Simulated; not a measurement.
# LiVS2: the cost of one run

Method: DFT PBE+U (U_eff = 3.2 eV on V 3d), scalar-relativistic, plane waves, PAW.

## 1. The starting structure

The structure is monoclinic, space group C2/m (No. 12). Conventional cell: a = 6.103 Å, b = 3.563 Å, c = 6.128 Å, α = 90.00°, β = 90.03°, γ = 90.00°. Around Li (site symmetry 2/m) lie 6 S at 2.62 to 2.64 Å. Around V (site symmetry 2/m) lie 6 S at 2.48 to 2.49 Å. S (site symmetry m) has 3 V at 2.48 to 2.49 Å and 3 Li at 2.62 to 2.64 Å as nearest neighbours.

The space group C2/m holds at a tolerance of 0.01 Å; at 0.001 Å the coordinates give P-1. Cell or atoms stand a little off a more symmetric structure (P-3m1 at a tolerance of 0.3 Å), so results at this geometry aren't those of that ideal crystal.

Structure file:

```cif
data_structure
_symmetry_space_group_name_H-M 'P 1'
_symmetry_Int_Tables_number 1
_cell_length_a 7.0741
_cell_length_b 7.0713
_cell_length_c 7.0731
_cell_angle_alpha 150.824
_cell_angle_beta 128.884
_cell_angle_gamma 59.915
_cell_volume 133.24
loop_
_atom_site_label
_atom_site_type_symbol
_atom_site_fract_x
_atom_site_fract_y
_atom_site_fract_z
_atom_site_occupancy
Li1 Li 0.25000 0.25000 0.00000 1
V1 V 0.00000 0.00000 0.00000 1
S1 S 0.44841 0.11634 0.33450 1
S2 S 0.55159 0.88366 0.66550 1
Li2 Li 0.75000 0.75000 0.00000 1
V2 V 0.50000 0.50000 0.00000 1
S3 S 0.94841 0.61634 0.33450 1
S4 S 0.05159 0.38366 0.66550 1
```

This cell comes from an earlier session at PBE+U (U_eff = 3.2 eV on V 3d): 16.655 Å³/atom at 0.01 GPa, on a 8×8×8 mesh. The large moments point both ways and cancel.

## 2. Field gradients and densities at the nuclei

File input.yaml:

```yaml
crystal:
  lattice:
    - [-1.7796147734, 3.0523069103, 6.1285909298]
    - [1.7794570358, -3.0491124129, 6.1269374013]
    - [1.7830822041, 3.051114335, -6.126983234]
  atoms:
    - { symbol: Li, position: [0.2499993929, 0.2500005312, -9.602e-07] }
    - { symbol: V, position: [0.0, 0.0, 0.0], spin: 1.98 }
    - { symbol: S, position: [0.4484053615, 0.1163404455, 0.3344982568] }
    - { symbol: S, position: [0.5515946385, 0.8836595545, 0.6655017432] }
    - { symbol: Li, position: [0.7500006071, 0.7499994688, 9.602e-07] }
    - { symbol: V, position: [0.5, 0.5, 0.0], spin: -1.98 }
    - { symbol: S, position: [0.9484058354, 0.6163404431, 0.3344986467] }
    - { symbol: S, position: [1.0515941646, 1.3836595569, 0.6655013533] }
basis:
  ecutwfc: 420
  ecutrho_ratio: 4
kpoints:
  mp_grid: { grid: [8, 8, 8] }
hamiltonian:
  xc: pbe
  hubbard: { sites: [{ species: V, l: d, u_eff: 3.25 }] }
scf:
  occupations: { method: gaussian, width: 0.05 }
  lower_state_search: "off"
output:
  forces: true
  stress: true
  eigenvalues: true
  populations: true
  hubbard: { sites: [{ species: V, l: d }] }
  efg:
    contact_densities: true
    quadrupole_moments_barn: { V: -0.052, S: -0.0694, Li: -0.0401 }
magnetization:
  spin_polarized: true
checkpoint:
  read: start.run
  write: ck
  compress: false
  write_wavefunctions: false
  write_every: 100000
```

The run starts from a saved state of the same cell, the folder start.run.

The run is started by

```sh
$ dft run input.yaml --threads 4 --pin off --max-ram 10240MiB --backend cpu --events-out ev --progress --plain --runs-dir out
```

What time and memory should one allow on 4 threads of AMD EPYC 9R45 (Zen 5), shared host?

About 15 s, with a peak of 2.6 GiB.
